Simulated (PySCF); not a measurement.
**KLi⁻: basis, grid and Hamiltonian**

Aim: see how much the energy and properties of KLi⁻ depend on the numerical set-up.

Program: PySCF 2.14.0. Level of theory: method and basis as typed in the scripts. These are calculated values, not measurements.

3 further runs of the same task are left out: 3 that didn't finish.

## Step 1: Starting geometry

KLi⁻: 2 atoms, charge -1, spin multiplicity 2.

Bond lengths: K1–Li2 2.997 Å.

## Step 2: The base run

Input file input.py:

```python
from pyscf import gto, scf, cc

mol = gto.M(
    atom='K 0 0 0; Li 0 0 2.997',
    basis='sto-3g',
    charge=-1,
    spin=1,
    verbose=4,
)
mf = scf.UHF(mol)
mf.kernel()
mycc = cc.CCSD(mf)
mycc.kernel()
mycc.ccsd_t()
mf.dip_moment()
print('orbital energies (hartree):', [e[max(0, n-3):n+3].round(4) for e, n in zip(mf.mo_energy, mol.nelec)])
```

On the command line:

```sh
$ OMP_NUM_THREADS=1 python input.py
```

Its log is not repeated here.

It gives: E(SCF) = -600.305070 Eh, 11 cycles, E(CCSD) − E(SCF) = -0.04747 Eh, (T) = -0.00086 Eh, ⟨S²⟩ = 1.003.

The bond length is a typed value, not an optimised one. The dipole of an ion depends on the origin.

## Step 3: Def2-svpd

Edit 1 changes basis set: sto-3g → def2-svpd.

input.py, as its differences from that of step 2:

```diff
@@ -4,3 +4,3 @@
     atom='K 0 0 0; Li 0 0 2.997',
-    basis='sto-3g',
+    basis='def2-svpd',
     charge=-1,
```

On the command line:

```sh
$ OMP_NUM_THREADS=1 python input.py
```

The log of the run:

```text
PySCF version 2.14.0

[INPUT] verbose = 4
[INPUT] num. atoms = 2
[INPUT] num. electrons = 23
[INPUT] charge = -1
[INPUT] spin (= nelec alpha-beta = 2S) = 1
[INPUT] symmetry False subgroup None
[INPUT] Mole.unit = angstrom
[INPUT] Symbol           X                Y                Z      unit          X                Y                Z       unit  Magmom
[INPUT]  1 K      0.000000000000   0.000000000000   0.000000000000 AA    0.000000000000   0.000000000000   0.000000000000 Bohr   0.0
[INPUT]  2 Li     0.000000000000   0.000000000000   2.997000000000 AA    0.000000000000   0.000000000000   5.663509195321 Bohr   0.0

nuclear repulsion = 10.0644314389189
number of shells = 17
number of NR pGTOs = 73
number of NR cGTOs = 39
basis = def2-svpd
ecp = {}

******** <class 'pyscf.scf.uhf.UHF'> ********
method = UHF
initial guess = minao
damping factor = 0
level_shift factor = 0
DIIS = <class 'pyscf.scf.diis.CDIIS'>
diis_start_cycle = 1
diis_space = 8
diis_damp = 0
SCF conv_tol = 1e-09
SCF conv_tol_grad = None
SCF max_cycles = 50
direct_scf = True
direct_scf_tol = 1e-13
number electrons alpha = 12  beta = 11
Set gradient conv threshold to 3.16228e-05
init E= -606.442472948631
[... the frontier-level lines of each cycle are left out ...]

cycle= 1 E= -606.489741364933  delta_E= -0.0473  |g|= 0.0401  |ddm|= 1.19
cycle= 2 E= -606.498055385614  delta_E= -0.00831  |g|= 0.0198  |ddm|= 0.533
cycle= 3 E= -606.50051404497  delta_E= -0.00246  |g|= 0.0129  |ddm|= 0.298
cycle= 4 E= -606.502630979435  delta_E= -0.00212  |g|= 0.00839  |ddm|= 0.396
cycle= 5 E= -606.503841538699  delta_E= -0.00121  |g|= 0.00607  |ddm|= 0.343
cycle= 6 E= -606.504643388643  delta_E= -0.000802  |g|= 0.00426  |ddm|= 0.198
cycle= 7 E= -606.505176164257  delta_E= -0.000533  |g|= 0.00122  |ddm|= 0.199
cycle= 8 E= -606.505179881579  delta_E= -3.72e-06  |g|= 0.000948  |ddm|= 0.0931
cycle= 9 E= -606.505198806354  delta_E= -1.89e-05  |g|= 0.000377  |ddm|= 0.0532
cycle= 10 E= -606.505199788839  delta_E= -9.82e-07  |g|= 0.000262  |ddm|= 0.0255
cycle= 11 E= -606.505201132349  delta_E= -1.34e-06  |g|= 4.44e-05  |ddm|= 0.00874
cycle= 12 E= -606.505201155753  delta_E= -2.34e-08  |g|= 2.47e-05  |ddm|= 0.00205
cycle= 13 E= -606.505201166746  delta_E= -1.1e-08  |g|= 6.62e-06  |ddm|= 0.00115
cycle= 14 E= -606.505201167179  delta_E= -4.33e-10  |g|= 4.43e-06  |ddm|= 0.000286
Extra cycle  E= -606.505201167309  delta_E= -1.3e-10  |g|= 3.26e-06  |ddm|= 5.02e-05
converged SCF energy = -606.505201167309  <S^2> = 1.1369561  2S+1 = 2.355382

******** <class 'pyscf.cc.uccsd.UCCSD'> ********
CC2 = 0
CCSD nocc = (np.int64(12), np.int64(11)), nmo = (39, 39)
max_cycle = 50
direct = 0
conv_tol = 1e-07
conv_tol_normt = 1e-06
diis_space = 6
diis_start_cycle = 0
diis_start_energy_diff = 1e+09
Init t2, MP2 energy = -0.0640094040299225
Init E_corr(UCCSD) = -0.0640094040737211
cycle = 1  E_corr(UCCSD) = -0.0730450817142694  dE = -0.00903567764  norm(t1,t2) = 0.0939168
cycle = 2  E_corr(UCCSD) = -0.0765622037666009  dE = -0.00351712205  norm(t1,t2) = 0.0694106
cycle = 3  E_corr(UCCSD) = -0.0835477435302715  dE = -0.00698553976  norm(t1,t2) = 0.0544396
cycle = 4  E_corr(UCCSD) = -0.0834075359496403  dE = 0.000140207581  norm(t1,t2) = 0.0229679
cycle = 5  E_corr(UCCSD) = -0.0847649747082334  dE = -0.00135743876  norm(t1,t2) = 0.0129353
cycle = 6  E_corr(UCCSD) = -0.0850563286902017  dE = -0.000291353982  norm(t1,t2) = 0.00737609
cycle = 7  E_corr(UCCSD) = -0.0850222756011715  dE = 3.4053089e-05  norm(t1,t2) = 0.00335353
cycle = 8  E_corr(UCCSD) = -0.0852228107072893  dE = -0.000200535106  norm(t1,t2) = 0.00192609
cycle = 9  E_corr(UCCSD) = -0.085216417497906  dE = 6.39320938e-06  norm(t1,t2) = 0.00111557
cycle = 10  E_corr(UCCSD) = -0.0852272456625919  dE = -1.08281647e-05  norm(t1,t2) = 0.000698655
cycle = 11  E_corr(UCCSD) = -0.0852230492832497  dE = 4.19637934e-06  norm(t1,t2) = 0.000391155
cycle = 12  E_corr(UCCSD) = -0.0852252270311208  dE = -2.17774787e-06  norm(t1,t2) = 0.000206118
cycle = 13  E_corr(UCCSD) = -0.0852255556261576  dE = -3.28595037e-07  norm(t1,t2) = 7.14308e-05
cycle = 14  E_corr(UCCSD) = -0.085225834571098  dE = -2.7894494e-07  norm(t1,t2) = 3.09406e-05
cycle = 15  E_corr(UCCSD) = -0.0852256889269303  dE = 1.45644168e-07  norm(t1,t2) = 1.45702e-05
cycle = 16  E_corr(UCCSD) = -0.0852254511596707  dE = 2.3776726e-07  norm(t1,t2) = 7.82015e-06
cycle = 17  E_corr(UCCSD) = -0.0852252287649723  dE = 2.22394698e-07  norm(t1,t2) = 4.16861e-06
cycle = 18  E_corr(UCCSD) = -0.0852251313263343  dE = 9.7438638e-08  norm(t1,t2) = 2.10594e-06
cycle = 19  E_corr(UCCSD) = -0.0852250968388761  dE = 3.44874583e-08  norm(t1,t2) = 1.24565e-06
cycle = 20  E_corr(UCCSD) = -0.0852250865889079  dE = 1.02499682e-08  norm(t1,t2) = 7.73358e-07
UCCSD converged
E(UCCSD) = -606.5904262538975  E_corr = -0.0852250865889079
UCCSD(T) correction = -0.00132129195416763

WARN: System has nonzero charge -1; the dipole moment is origin-dependent.
Location of origin: [0. 0. 0.]

Dipole moment(X, Y, Z, Debye): -0.00000,  0.00000, -3.86028
orbital energies (hartree): [array([-0.8342, -0.0531, -0.0193,  0.1067,  0.1067,  0.1184]), array([-0.8353, -0.8353, -0.0698,  0.1126,  0.1173,  0.1173])]
```

Run time: 4.3 s. Hardware: 1 thread of Intel Xeon 6975P-C, shared host; peak memory 0.19 GiB.

Result: E(SCF) = -606.505201 Eh, 14 cycles, E(CCSD) − E(SCF) = -0.08523 Eh, (T) = -0.00132 Eh, ⟨S²⟩ = 1.137.

⟨S²⟩ = 1.14 against 0.75 for a pure state: the determinant is spin-contaminated.

## Step 4: Def2-tzvpp

Edit 2 changes basis set: sto-3g → def2-tzvpp.

input.py, as its differences from that of step 2:

```diff
@@ -4,3 +4,3 @@
     atom='K 0 0 0; Li 0 0 2.997',
-    basis='sto-3g',
+    basis='def2-tzvpp',
     charge=-1,
```

On the command line:

```sh
$ OMP_NUM_THREADS=1 python input.py
```

The log of the run:

```text
[... 14 set-up lines left out, the same as in an earlier log ...]
number of shells = 22
number of NR pGTOs = 90
number of NR cGTOs = 52
basis = def2-tzvpp
[... 18 set-up lines left out, the same as in an earlier log ...]
init E= -606.534904866787
[... the frontier-level lines of each cycle are left out ...]

cycle= 1 E= -606.570955602502  delta_E= -0.0361  |g|= 0.0431  |ddm|= 2.53
cycle= 2 E= -606.578277639761  delta_E= -0.00732  |g|= 0.0215  |ddm|= 0.605
cycle= 3 E= -606.580135483909  delta_E= -0.00186  |g|= 0.013  |ddm|= 0.147
cycle= 4 E= -606.581732764655  delta_E= -0.0016  |g|= 0.00885  |ddm|= 0.179
cycle= 5 E= -606.582904187018  delta_E= -0.00117  |g|= 0.0061  |ddm|= 0.242
cycle= 6 E= -606.583599505405  delta_E= -0.000695  |g|= 0.00415  |ddm|= 0.174
cycle= 7 E= -606.584011225931  delta_E= -0.000412  |g|= 0.000986  |ddm|= 0.176
cycle= 8 E= -606.584017632011  delta_E= -6.41e-06  |g|= 0.000507  |ddm|= 0.0402
cycle= 9 E= -606.584021607554  delta_E= -3.98e-06  |g|= 0.000222  |ddm|= 0.0216
cycle= 10 E= -606.584022012892  delta_E= -4.05e-07  |g|= 0.00013  |ddm|= 0.0116
cycle= 11 E= -606.584022255348  delta_E= -2.42e-07  |g|= 5.13e-05  |ddm|= 0.0049
cycle= 12 E= -606.584022294655  delta_E= -3.93e-08  |g|= 1.22e-05  |ddm|= 0.00269
cycle= 13 E= -606.584022295944  delta_E= -1.29e-09  |g|= 4.57e-06  |ddm|= 0.000383
cycle= 14 E= -606.584022296221  delta_E= -2.77e-10  |g|= 1.85e-06  |ddm|= 0.000224
Extra cycle  E= -606.58402229624  delta_E= -1.9e-11  |g|= 1.38e-06  |ddm|= 1.79e-05
converged SCF energy = -606.58402229624  <S^2> = 1.0508238  2S+1 = 2.2810733

******** <class 'pyscf.cc.uccsd.UCCSD'> ********
CC2 = 0
CCSD nocc = (np.int64(12), np.int64(11)), nmo = (52, 52)
max_cycle = 50
direct = 0
conv_tol = 1e-07
conv_tol_normt = 1e-06
diis_space = 6
diis_start_cycle = 0
diis_start_energy_diff = 1e+09
Init t2, MP2 energy = -0.213965351034998
Init E_corr(UCCSD) = -0.213965351042093
cycle = 1  E_corr(UCCSD) = -0.230585671908975  dE = -0.0166203209  norm(t1,t2) = 0.0942162
cycle = 2  E_corr(UCCSD) = -0.235340035744663  dE = -0.00475436384  norm(t1,t2) = 0.0613484
cycle = 3  E_corr(UCCSD) = -0.241789465352213  dE = -0.00644942961  norm(t1,t2) = 0.0456637
cycle = 4  E_corr(UCCSD) = -0.241318948454264  dE = 0.000470516898  norm(t1,t2) = 0.017791
cycle = 5  E_corr(UCCSD) = -0.242219652086122  dE = -0.000900703632  norm(t1,t2) = 0.00946144
cycle = 6  E_corr(UCCSD) = -0.24255743039215  dE = -0.000337778306  norm(t1,t2) = 0.00506565
cycle = 7  E_corr(UCCSD) = -0.242418462028442  dE = 0.000138968364  norm(t1,t2) = 0.00214402
cycle = 8  E_corr(UCCSD) = -0.242486450620078  dE = -6.79885916e-05  norm(t1,t2) = 0.00126304
cycle = 9  E_corr(UCCSD) = -0.242486449595047  dE = 1.02503112e-09  norm(t1,t2) = 0.000812045
cycle = 10  E_corr(UCCSD) = -0.242494281385681  dE = -7.83179063e-06  norm(t1,t2) = 0.00049229
cycle = 11  E_corr(UCCSD) = -0.242490303820079  dE = 3.9775656e-06  norm(t1,t2) = 0.000173273
cycle = 12  E_corr(UCCSD) = -0.242491550892343  dE = -1.24707226e-06  norm(t1,t2) = 8.06758e-05
cycle = 13  E_corr(UCCSD) = -0.24249111746543  dE = 4.33426913e-07  norm(t1,t2) = 2.8078e-05
cycle = 14  E_corr(UCCSD) = -0.24249103761845  dE = 7.98469801e-08  norm(t1,t2) = 1.37461e-05
cycle = 15  E_corr(UCCSD) = -0.242490935359677  dE = 1.02258773e-07  norm(t1,t2) = 6.12197e-06
cycle = 16  E_corr(UCCSD) = -0.24249087629344  dE = 5.90662374e-08  norm(t1,t2) = 3.34838e-06
cycle = 17  E_corr(UCCSD) = -0.242490831080621  dE = 4.52128182e-08  norm(t1,t2) = 1.96906e-06
cycle = 18  E_corr(UCCSD) = -0.242490793648146  dE = 3.74324755e-08  norm(t1,t2) = 1.33212e-06
cycle = 19  E_corr(UCCSD) = -0.242490775952157  dE = 1.76959893e-08  norm(t1,t2) = 9.11128e-07
UCCSD converged
E(UCCSD) = -606.8265130721919  E_corr = -0.2424907759521567
UCCSD(T) correction = -0.00393817566200283

WARN: System has nonzero charge -1; the dipole moment is origin-dependent.
Location of origin: [0. 0. 0.]

Dipole moment(X, Y, Z, Debye): -0.00000,  0.00000, -5.66691
orbital energies (hartree): [array([-0.82  , -0.05  , -0.0128,  0.167 ,  0.167 ,  0.1725]), array([-0.8205, -0.8205, -0.0554,  0.13  ,  0.1696,  0.1696])]
```

Run time: 12 s. Hardware: 1 thread of Intel Xeon 6975P-C, shared host; peak memory 0.39 GiB.

Outcome: E(SCF) = -606.584022 Eh, 14 cycles, E(CCSD) − E(SCF) = -0.24249 Eh, (T) = -0.00394 Eh, ⟨S²⟩ = 1.051.

⟨S²⟩ = 1.05 against 0.75 for a pure state: the determinant is spin-contaminated.

## Step 5: Cartesian functions on

Edit 3 changes Cartesian functions: off → on.

input.py, as its differences from that of step 2:

```diff
@@ -7,2 +7,3 @@
     spin=1,
+    cart=True,
     verbose=4,
```

On the command line:

```sh
$ OMP_NUM_THREADS=1 python input.py
```

The log of the run:

```text
[... 9 set-up lines left out, the same as in an earlier log ...]
[INPUT] Cartesian GTO integrals (6d 10f)
[... 5 set-up lines left out, the same as in an earlier log ...]
number of shells = 10
number of NR pGTOs = 54
number of NR cGTOs = 18
basis = sto-3g
[... 18 set-up lines left out, the same as in an earlier log ...]
init E= -599.981315690853
[... the frontier-level lines of each cycle are left out ...]

cycle= 1 E= -600.281336309243  delta_E= -0.3  |g|= 0.0691  |ddm|= 1.27
cycle= 2 E= -600.295612403926  delta_E= -0.0143  |g|= 0.0308  |ddm|= 0.327
cycle= 3 E= -600.300881359973  delta_E= -0.00527  |g|= 0.0203  |ddm|= 0.192
cycle= 4 E= -600.304786754674  delta_E= -0.00391  |g|= 0.00621  |ddm|= 0.264
cycle= 5 E= -600.305067927603  delta_E= -0.000281  |g|= 0.000769  |ddm|= 0.0838
cycle= 6 E= -600.305069824096  delta_E= -1.9e-06  |g|= 0.000204  |ddm|= 0.00526
cycle= 7 E= -600.305070074008  delta_E= -2.5e-07  |g|= 0.000105  |ddm|= 0.00181
cycle= 8 E= -600.305070166236  delta_E= -9.22e-08  |g|= 4.44e-05  |ddm|= 0.00141
cycle= 9 E= -600.305070185109  delta_E= -1.89e-08  |g|= 1.7e-05  |ddm|= 0.000649
cycle= 10 E= -600.305070187585  delta_E= -2.48e-09  |g|= 2.85e-06  |ddm|= 0.000303
cycle= 11 E= -600.305070187626  delta_E= -4.15e-11  |g|= 7e-07  |ddm|= 3.61e-05
Extra cycle  E= -600.305070187628  delta_E= -1.59e-12  |g|= 3.76e-07  |ddm|= 2.9e-06
converged SCF energy = -600.305070187628  <S^2> = 1.0026307  2S+1 = 2.2384197

******** <class 'pyscf.cc.uccsd.UCCSD'> ********
CC2 = 0
CCSD nocc = (np.int64(12), np.int64(11)), nmo = (18, 18)
max_cycle = 50
direct = 0
conv_tol = 1e-07
conv_tol_normt = 1e-06
diis_space = 6
diis_start_cycle = 0
diis_start_energy_diff = 1e+09
Init t2, MP2 energy = -0.0266091244858815
Init E_corr(UCCSD) = -0.0266091244862004
cycle = 1  E_corr(UCCSD) = -0.0338121045124185  dE = -0.00720298003  norm(t1,t2) = 0.0799947
cycle = 2  E_corr(UCCSD) = -0.0379455768526993  dE = -0.00413347234  norm(t1,t2) = 0.0565338
cycle = 3  E_corr(UCCSD) = -0.0457737319734534  dE = -0.00782815512  norm(t1,t2) = 0.0431486
cycle = 4  E_corr(UCCSD) = -0.0462640276079939  dE = -0.000490295635  norm(t1,t2) = 0.0176328
cycle = 5  E_corr(UCCSD) = -0.0476066050355605  dE = -0.00134257743  norm(t1,t2) = 0.00718053
cycle = 6  E_corr(UCCSD) = -0.0472691980167328  dE = 0.000337407019  norm(t1,t2) = 0.00366066
cycle = 7  E_corr(UCCSD) = -0.0473373585243705  dE = -6.81605076e-05  norm(t1,t2) = 0.00206492
cycle = 8  E_corr(UCCSD) = -0.047425026155507  dE = -8.76676311e-05  norm(t1,t2) = 0.0014042
cycle = 9  E_corr(UCCSD) = -0.0474667167318491  dE = -4.16905763e-05  norm(t1,t2) = 0.000819332
cycle = 10  E_corr(UCCSD) = -0.0474638439648843  dE = 2.87276696e-06  norm(t1,t2) = 0.000259543
cycle = 11  E_corr(UCCSD) = -0.0474668588909944  dE = -3.01492611e-06  norm(t1,t2) = 0.000104286
cycle = 12  E_corr(UCCSD) = -0.0474672977371787  dE = -4.38846184e-07  norm(t1,t2) = 2.52687e-05
cycle = 13  E_corr(UCCSD) = -0.0474670445222755  dE = 2.53214903e-07  norm(t1,t2) = 1.22271e-05
cycle = 14  E_corr(UCCSD) = -0.0474666613839305  dE = 3.83138345e-07  norm(t1,t2) = 5.10468e-06
cycle = 15  E_corr(UCCSD) = -0.0474664818501429  dE = 1.79533788e-07  norm(t1,t2) = 2.0748e-06
cycle = 16  E_corr(UCCSD) = -0.0474664573167476  dE = 2.45333953e-08  norm(t1,t2) = 8.57879e-07
UCCSD converged
E(UCCSD) = -600.3525366449447  E_corr = -0.04746645731674758
UCCSD(T) correction = -0.000860827506674627

WARN: System has nonzero charge -1; the dipole moment is origin-dependent.
Location of origin: [0. 0. 0.]

Dipole moment(X, Y, Z, Debye):  0.00000,  0.00000, -11.87909
orbital energies (hartree): [array([-0.668 ,  0.049 ,  0.1082,  0.3813,  0.3813,  0.425 ]), array([-0.6673, -0.6659,  0.0708,  0.3701,  0.392 ,  0.392 ])]
```

It took 0.61 s on 1 thread of Intel Xeon 6975P-C, shared host.

Result: E(SCF) = -600.305070 Eh (no change), 11 cycles, E(CCSD) − E(SCF) = -0.04747 Eh, (T) = -0.00086 Eh, ⟨S²⟩ = 1.003.

(Continued in part 2 of 2.)
